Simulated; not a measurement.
# TaMnN: forces, levels, charges and fields

The system is TaMnN, a known structure type filled with other elements, at an estimated volume. Wanted, at the geometry given: whether it is a metal or has a gap, how the charge is shared and how far the cell is from equilibrium.

Program: an electronic-structure code. Level of theory: DFT, PBE, no spin polarisation, plane waves, PAW. These are calculated values, not measurements.

## 1. The cell

Symmetry: P4/nmm, No. 129, tetragonal system. Conventional cell: a = 3.120 Å, b = 3.120 Å, c = 7.592 Å, α = 90.00°, β = 90.00°, γ = 90.00°. Around N (site symmetry 4mm) lie 1 Mn at 1.99 Å and 5 Ta at 2.21 to 2.42 Å. Ta (site symmetry 4mm) is surrounded by 5 N at 2.21 to 2.42 Å. Mn (site symmetry 4mm) has 1 N at 1.99 Å as nearest neighbours.

Its coordinates follow in the input file.

Its first density is an earlier solution for the same cell, read from a checkpoint.

## 2. Self-consistent run

File input.yaml:

```yaml
crystal:
  lattice:
    - [3.119616, 0.0, 0.0]
    - [0.0, 3.119616, 0.0]
    - [0.0, 0.0, 7.592059]
  atoms:
    - { symbol: "N", position: [0.0, 0.5, 0.35] }
    - { symbol: "N", position: [0.5, 0.0, 0.65] }
    - { symbol: Ta, position: [0.0, 0.5, 0.669] }
    - { symbol: Ta, position: [0.5, 0.0, 0.331] }
    - { symbol: Mn, position: [0.0, 0.5, 0.088] }
    - { symbol: Mn, position: [0.5, 0.0, 0.912] }
  symmetry: { tolerance: 0.0003 }
kpoints:
  mp_grid: { grid: [11, 11, 5], shift: [0, 0, 0] }
  band_path:
    path:
      - [0.0, 0.0, 0.0]
      - [0.0, 0.5, 0.0]
      - [0.5, 0.5, 0.0]
      - [0.0, 0.0, 0.0]
      - [0.0, 0.0, 0.5]
      - [0.0, 0.5, 0.5]
      - [0.5, 0.5, 0.5]
      - [0.0, 0.0, 0.5]
      - [0.0, 0.5, 0.0]
      - [0.0, 0.5, 0.5]
      - [0.5, 0.5, 0.0]
    npoints: 6
magnetization:
  spin_polarized: false
scf:
  occupations: { method: cold, width: 0.2431 }
  lower_state_search: "off"
  max_iter: 200
hamiltonian:
  pseudopotentials: { kind: paw }
  xc: pbe
basis:
  ecutwfc: 420
  fft_grid_basis: typed
output:
  forces: true
  stress: true
  eigenvalues: true
  bader: true
  populations: true
  elf: true
  write_potential: true
  volumetric_format: npy
  dos:
    e_range: [-12, 8]
    de: 0.05
    projected: { site_lists: { Mn: [Mn], "N": ["N"], Ta: [Ta] } }
checkpoint:
  read: saved_state
```

The program printed:

```text
Warning: checkpoint.read: basis.xc_grid differs: saved 1, current 2 (points along each axis for each point of the dense box; where the key is left out runs that use forces, runs that use the stress, dielectric runs by a finite field, finite-displacement phonons, runs of phonons.displacement_patterns under a GGA or a meta-GGA, phonons by method: dfpt, dielectric runs by the response, runs on support functions, runs on PAW files under a meta-GGA or a hybrid on one, runs at kind: all_electron or under a hybrid on a GGA, runs under a text's formulas of a gradient, and runs on PAW files that evaluate rPW86 or Becke's exchange or LYP's correlation can take a finer level, which can go by the root key accuracy; a number is taken as typed: the saved number, typed, holds this deck to the state's level, where the deck is accepted there); the SCF iterates at this deck's level from the saved density; a trajectory continued from that state goes on on another energy surface; basis.xc_grid: 1, typed and accepted, keeps it on the saved one
Warning: RAYON_NUM_THREADS=1 ignored (pool sized by the plan → 1); use --threads N
Engine: dft, aarch64-unknown-linux-gnu
Pseudopotentials: kind: paw
Pseudopotential: N, paw, valence charge 5, recommended cutoff 420 eV (normal), N.paw
Pseudopotential: Ta, paw, valence charge 13, recommended cutoff 420 eV (normal), Ta.paw
Pseudopotential: Mn, paw, valence charge 15, recommended cutoff 420 eV (normal), Mn.paw
Functional definition: PBE
  parameter kappa = 0.804
  parameter beta = 0.06672455060314922
  exchange = pbe_x(kappa = kappa, mu = beta*pi^2/3)
  correlation = pbe_c(beta = beta)
Crystal: 6 atoms, lattice volume = 73.886 Å³
Basis set: ecut = 420 eV, 1465 PW (Γ), exchange–correlation on 48×48×108 points (8 copies of the dense FFT grid, shifted against one another)
Bands: 40, of which v1, the nominal top of the filled ones, is band 33 counted from 1 (32 counted from 0)
Symmetry: 16 space group operations
Space group: P4/nmm (ITA 129), of the structure as read, at distance tolerance 1.3e-3 Å
k-points: 63 of 605
Non-local potential: N, projectors of the file, l = 0: 2, l = 1: 2, l = 2: 1
Non-local potential: Ta, projectors of the file, l = 0: 3, l = 1: 2, l = 2: 2, l = 3: 1
Non-local potential: Mn, projectors of the file, l = 0: 3, l = 1: 2, l = 2: 3, l = 3: 1
PAW form: soft (Blöchl's): semilocal exchange-correlation on the pseudo side does not see the compensation charge
PAW one-centre angular grid: N, 110 points (default); XC on 64 Gauss nodes
PAW one-centre angular grid: Ta, 590 points (default); XC on 64 Gauss nodes
PAW one-centre angular grid: Mn, 590 points (default); XC on 64 Gauss nodes
Initial density: read from a saved state, or passed on in memory by an earlier SCF of this step, an earlier step, the calling program or the single point that the run made first
Initial wavefunctions: pseudopotential atomic-orbital guess
Functional: x = pbe(κ = 0.804, μ = 0.2195149727645171), c = pbe(β = 0.06672455060314922)
iter 1 solved again at ethr=5.16e-5 eV; its pass at ethr=3.10e-3 eV (dr2=3.41e-2 eV) is discarded
SCF iter   1: F=—  HF=-28433.257684 eV  |F-HF|=—  |Δ(HF+E_count)|=         —  Δρ=4.19e-3  dr2=2.80e-2  ethr=5.16e-5  ⟨swp⟩=2.0  Hψ=11829  notcnv=0
preconditioner: auto → Kerker (q_TF=auto, 2.677 Å⁻¹)  [metal: Δε(μ)=0.005 eV  Ē_g=6.334 eV  σ=0.243 eV  W_gap=0.02  n_scr=26 (ndim 8)  ℏωp=25.2 eV  f_vac=0.000  D(μ)=6.65/eV (n_scr^D=76)]
SCF iter   2: F=—  HF=-28433.258077 eV  |F-HF|=—  |Δ(HF+E_count)|=   3.92e-4  S|Δr|=    0.00e0  Δρ=2.09e-3  dr2=9.26e-3  ethr=4.24e-5  ⟨swp⟩=1.0  Hψ=2520  notcnv=0
SCF iter   3: F=—  HF=-28433.257983 eV  |F-HF|=—  |Δ(HF+E_count)|=   9.41e-5  S|Δr|=    0.00e0  Δρ=6.32e-4  dr2=7.21e-4  ethr=1.40e-5  ⟨swp⟩=1.0  Hψ=2520  notcnv=0
SCF iter   4: F=—  HF=-28433.257918 eV  |F-HF|=—  |Δ(HF+E_count)|=   6.44e-5  S|Δr|=    0.00e0  Δρ=2.13e-4  dr2=3.24e-5  ethr=1.09e-6  ⟨swp⟩=1.1  Hψ=2528  notcnv=0
SCF iter   5: F=—  HF=-28433.258025 eV  |F-HF|=—  |Δ(HF+E_count)|=   1.07e-4  S|Δr|=    0.00e0  Δρ=3.88e-5  dr2=1.29e-6  ethr=4.90e-8  ⟨swp⟩=2.0  Hψ=3481  notcnv=0
SCF iter   6: F=—  HF=-28433.258025 eV  |F-HF|=—  |Δ(HF+E_count)|=   2.20e-7  S|Δr|=    0.00e0  Δρ=1.86e-5  dr2=5.33e-7  ethr=1.95e-9  ⟨swp⟩=2.0  Hψ=4501  notcnv=0
SCF iter   7: F=-28433.258025 eV  HF=-28433.258025 eV  |F-HF|=1.71e-8  |Δ(HF+E_count)|=   4.31e-8  S|Δr|=    0.00e0  Δρ=6.30e-6  dr2=2.55e-8  ethr=1.52e-10  ⟨swp⟩=7.3  Hψ=17467  notcnv=0
the search or the solves at the SCF's close seem to have found levels that the self-consistency loop had missed (the run counts 1). By its estimate they hold under 1e-12 electrons; where the run keeps them, the occupations were computed again with them
SCF 1 converged in 7 iterations: F = -28433.258025 eV  dr2 = 2.55e-8
NSCF: frozen V_eff on 61 k-points
SCF converged after 7 iterations
Stability not checked: this state was not tested for a lower state beside it, because cold or Methfessel-Paxton smearing, or corrected tetrahedra, fill the levels in a way that the test cannot read (fill_not_monotonic; see scf.lower_state_search)
Free energy (F): -28433.258025 eV
Harris-Foulkes:  -28433.258025 eV  (|F-HF|=1.71e-8)
Internal energy: -28433.201850 eV  (E = F + TS)
E sigma→0 (E₀):  -28433.239300 eV
Entropy (-TS):   -0.056174 eV (-9.362 meV/atom)
Fermi energy:    17.998580 eV
--- Per-component energies (eV) ---
  E_band       = -597.752822
  E_kinetic    = 1597.068310
  E_local      = -5416.504720  (includes V_loc(G=0)·N_el)
  E_nonlocal   = 594.774284
  E_hartree    = 2166.114161
  E_xc         = -783.325767
  E_vxc        = -850.615575  (∫ρ·V_xc dr)
  E_paw        = -19642.689801  (= ΣΔE_a)
  E_vpaw       = -854.713067  (= ΣTr[D̂ρ^β])
  E_aug_tail   = 0.000437  (compensation charges beyond the density's cutoff)
  E_ewald      = -6948.638755
  E_smearing   = -0.056174  (= −TS)
  E_closure    = -0.000000  (closes the sum)
  Σ components = -28433.258025   (vs F -28433.258025, Δ=0.00e0)
--- Forces (eV/Å), atoms counted from 1 ---
  atom   1  N      0.00000000     0.00000000     0.82511161
  atom   2  N      0.00000000     0.00000000    -0.82511161
  atom   3  Ta     0.00000000     0.00000000     0.94647737
  atom   4  Ta     0.00000000     0.00000000    -0.94647737
  atom   5  Mn     0.00000000     0.00000000     0.61179935
  atom   6  Mn     0.00000000     0.00000000    -0.61179935
  max |Σ_I F_I| component: 0.00e0 eV/Å
--- Stress (GPa, compression-positive) ---
      -25.199326       0.000000       0.000000
        0.000000     -25.199326       0.000000
        0.000000       0.000000     -24.540727
  P = ⅓ Tr σ = -24.9798 GPa (-249.798 kbar)
--- Band table (eV; the first three rows and the last of 63) ---
  k-point 0: bands = ["-61.5371", "-61.4755", "-51.3631", "-51.3519", "-30.4055", "-30.3052", "-30.2746", "-30.2746", "-30.1166", "-30.1166", "-17.8997", "-17.7574", "-17.7574", "-17.7111", "-17.7092", "-17.7092", "0.3321", "0.9631", "10.6388", "12.0481", "12.3603", "13.6741", "13.6758", "13.6758", "14.2156", "14.2156", "14.3754", "14.6998", "15.6345", "16.6038", "16.6038", "16.8167", "17.5585", "17.5585", "17.7750", "17.8690", "18.2668", "18.6418", "18.6418", "19.2662"]
  k-point 1: bands = ["-61.5371", "-61.4755", "-51.3631", "-51.3518", "-30.4055", "-30.3052", "-30.2746", "-30.2746", "-30.1166", "-30.1166", "-17.8991", "-17.7575", "-17.7575", "-17.7117", "-17.7092", "-17.7092", "0.3398", "0.9579", "10.6501", "11.4875", "13.0392", "13.6824", "13.6824", "13.7276", "14.2137", "14.2137", "14.3821", "14.5363", "15.7893", "16.6317", "16.6317", "16.8206", "17.3822", "17.3822", "17.7284", "17.9571", "18.2416", "18.9103", "18.9103", "19.3212"]
  k-point 2: bands = ["-61.5371", "-61.4755", "-51.3631", "-51.3518", "-30.4055", "-30.3052", "-30.2746", "-30.2746", "-30.1166", "-30.1166", "-17.8982", "-17.7575", "-17.7575", "-17.7127", "-17.7092", "-17.7092", "0.3524", "0.9491", "10.7369", "11.0057", "13.6931", "13.6931", "13.7703", "13.8614", "14.2097", "14.2097", "14.2721", "14.2790", "16.0006", "16.7025", "16.7025", "16.8271", "17.1385", "17.1385", "17.6445", "18.2035", "18.2189", "19.3420", "19.4288", "19.4288"]
  k-point 62: bands = ["-61.5021", "-61.5009", "-51.3234", "-51.3232", "-30.3606", "-30.3494", "-30.3335", "-30.3197", "-30.1238", "-30.1221", "-18.1076", "-18.1062", "-18.0311", "-18.0279", "-17.7317", "-17.7279", "1.3348", "1.3449", "11.4308", "11.7172", "12.1328", "12.2857", "12.7513", "12.9055", "14.3381", "14.3878", "15.2681", "15.3061", "16.0684", "16.0756", "16.6365", "16.6479", "18.1766", "18.2353", "18.3029", "18.3808", "19.2178", "19.2936", "20.4126", "20.4554"]
--- Löwdin populations: 6 sites ---
  site symbol       q [e]
     0      N      5.7488
     1      N      5.7488
     2     Ta     12.3115
     3     Ta     12.3115
     4     Mn     14.6846
     5     Mn     14.6846
  spilling = 0.007728 (of n_electrons = 66.000000)
--- Bader charges: 6 sites ---
  site symbol  charge [e]  shift [e]
     0      N     -1.7557     0.0005
     1      N     -1.7557     0.0005
     2     Ta      1.6768     0.0016
     3     Ta      1.6768     0.0016
     4     Mn      0.0789     0.0011
     5     Mn      0.0789     0.0011
  estimated error of the sums over rays = 4.2e-4 e
```

Run time: 83 s. Hardware: 1 thread of an Arm CPU, shared host; peak memory 0.44 GiB.

## 3. Forces on the atoms, stress on the cell

The largest forces, with each atom's nearest neighbour:

| atom | force (eV/Å) | nearest | distance (Å) | direction |
| --- | --- | --- | --- | --- |
| Ta3 | 0.946 | N2 | 2.21 | (others are as near) |
| Ta4 | 0.946 | N1 | 2.21 | (others are as near) |
| N2 | 0.825 | Mn6 | 1.99 | away from it |
| N1 | 0.825 | Mn5 | 1.99 | away from it |
| Mn5 | 0.612 | N1 | 1.99 | towards it |
| Mn6 | 0.612 | N2 | 1.99 | towards it |

Principal stresses (compression positive): -25.20, -25.20, -24.54 GPa; their mean, the pressure, is -24.98 GPa.

## 4. The band path (bands.tsv)

bands.tsv at the labelled points (eV, zero at the Fermi level):

| point | band 34 | band 35 | band 36 | band 37 | band 38 | band 39 |
| --- | --- | --- | --- | --- | --- | --- |
| Γ | -0.44 | -0.22 | -0.13 | 0.27 | 0.64 | 0.64 |
| X | 0.12 | 0.32 | 0.32 | 1.89 | 1.89 | 2.23 |
| M | 0.17 | 0.18 | 0.18 | 1.95 | 1.95 | 2.79 |
| Γ | -0.44 | -0.22 | -0.13 | 0.27 | 0.64 | 0.64 |
| Z | -0.90 | -0.37 | 0.20 | 0.31 | 1.16 | 1.45 |
| R | 0.33 | 0.34 | 0.34 | 1.76 | 1.76 | 2.01 |
| A | 0.18 | 0.32 | 0.32 | 1.23 | 1.23 | 2.41 |
| Z | -0.90 | -0.37 | 0.20 | 0.31 | 1.16 | 1.45 |
| X | 0.12 | 0.32 | 0.32 | 1.89 | 1.89 | 2.23 |
| R | 0.33 | 0.34 | 0.34 | 1.76 | 1.76 | 2.01 |
| M | 0.17 | 0.18 | 0.18 | 1.95 | 1.95 | 2.79 |

The same bands between the corners:

```
distance (1/Å)  band 36  band 37
          0.00    -0.13     0.27
          0.34    -0.01     0.33
          0.67     0.35     0.60
          1.01     0.32     1.89
          1.34     0.52     1.56
          1.68     0.41     1.74
          2.01     0.18     1.95
          2.49     0.55     1.80
          2.96     0.14     0.42
          3.44    -0.13     0.27
          3.58    -0.07     0.25
          3.71     0.12     0.21
          3.85     0.20     0.31
          4.19     0.04     0.48
          4.52     0.60     0.68
          4.86     0.34     1.76
          5.19     0.74     1.25
          5.53     0.64     1.04
          5.87     0.32     1.23
          6.34     0.88     1.05
          6.82     0.10     0.66
          7.29     0.20     0.31
          7.65     0.03     0.33
          8.02     0.36     0.66
          8.38     0.32     1.89
          8.52     0.32     1.86
          8.65     0.32     1.80
          8.79     0.34     1.76
          9.16     0.68     1.31
          9.52     0.45     1.54
          9.88     0.18     1.95
```

## 5. States by energy

States per cell by energy window, from dos.tsv and pdos.tsv (tetrahedra; eV from the Fermi level):

| from | to | total | Mn d | N p | Ta d |
| --- | --- | --- | --- | --- | --- |
| -8.0 | -7.0 | 2.33 | 0.08 | 1.35 | 0.47 |
| -7.0 | -6.0 | 5.02 | 0.23 | 2.98 | 1.40 |
| -6.0 | -5.0 | 3.15 | 0.22 | 2.01 | 0.69 |
| -5.0 | -4.0 | 1.04 | 0.13 | 0.44 | 0.20 |
| -4.0 | -3.0 | 3.08 | 1.45 | 0.23 | 0.75 |
| -3.0 | -2.0 | 5.22 | 3.27 | 0.23 | 1.11 |
| -2.0 | -1.0 | 5.55 | 3.92 | 0.28 | 1.17 |
| -1.0 | 0.0 | 3.21 | 2.26 | 0.14 | 0.74 |
| 0.0 | 1.0 | 7.67 | 5.55 | 0.29 | 1.54 |

The bands computed are complete only to about 1.3 eV above the Fermi level.

## 6. Charges

By element, from the tables in the log (a charge is positive for electrons lost):

| element | atoms | Bader charge (e) | Bader volume (Å³) | Löwdin charge (e) |
| --- | --- | --- | --- | --- |
| N | 2 | -1.76 | 10.7 | -0.75 |
| Ta | 2 | +1.68 | 13.0 | +0.69 |
| Mn | 2 | +0.08 | 13.2 | +0.32 |

Löwdin charges rest on a small set of atomic orbitals that misses 0.8 % of the electrons, so they need not add up to the cell's charge and can differ from Bader's even in sign.

## 7. Fields in real space

Maps in the plane spanned by a and b at height 0.350 along c (axes of the input's cell), one cell: a runs left to right (9 points from zero), b bottom to top (9 points), 90° apart. These are the smooth PAW fields, not the true ones near the nuclei.

Valence density. Ten steps from '0' (0.22 e/Å³) to '9' (4.51 e/Å³), finer at the low end (step k begins (100^(k/10) - 1)/99 of the way up):
```
225999952
544688644
875333357
996300369
996300369
875333357
544688644
225999952
016999961
```

ELF. Ten even steps from '0' (0.14) to '9' (0.82):
```
201866810
860277206
997000079
079500597
079500597
997000079
860277206
201866810
104800840
```

Atoms within 0.2 Å of the plane, in fractions of a and b: N at (0.00, 0.50), Ta at (0.50, 0.00).

Scans along the contacts give these minima of the density:

| contact | length (Å) | minimum at (fraction) | density (e/Å³) | ELF |
| --- | --- | --- | --- | --- |
| N1–Mn5 | 1.989 | deep in a PAW sphere | – | – |
| N1–Ta4 | 2.211 | 0.50 | 0.537 | 0.17 |

## 8. Outcome

```
                                                 quantity                          value
                                            largest force               0.946 eV/Å on Ta
                                                 pressure                      -25.0 GPa
           formation energy (elements from separate runs)                  -0.50 eV/atom
                                                character                          metal
density of states, mean within 0.25 eV of the Fermi level            7.3 per eV per cell
                                            Bader charges  N -1.76, Ta +1.68, Mn +0.08 e
```

What this shows: Bands cross the Fermi level: a metal; within 0.25 eV of the Fermi level the density of states averages 7.3 per eV per cell, mostly Mn d (78 %) and Ta d (17 %). By Bader's partition Ta gives up most (+1.68 e) and N takes most (-1.76 e). At -25.0 GPa the cell is stretched and would shrink. Ta feels the largest force, 0.95 eV/Å, so the positions are not relaxed.

Caveats: no spin polarisation, so a magnetic state may lie lower; wide smearing.
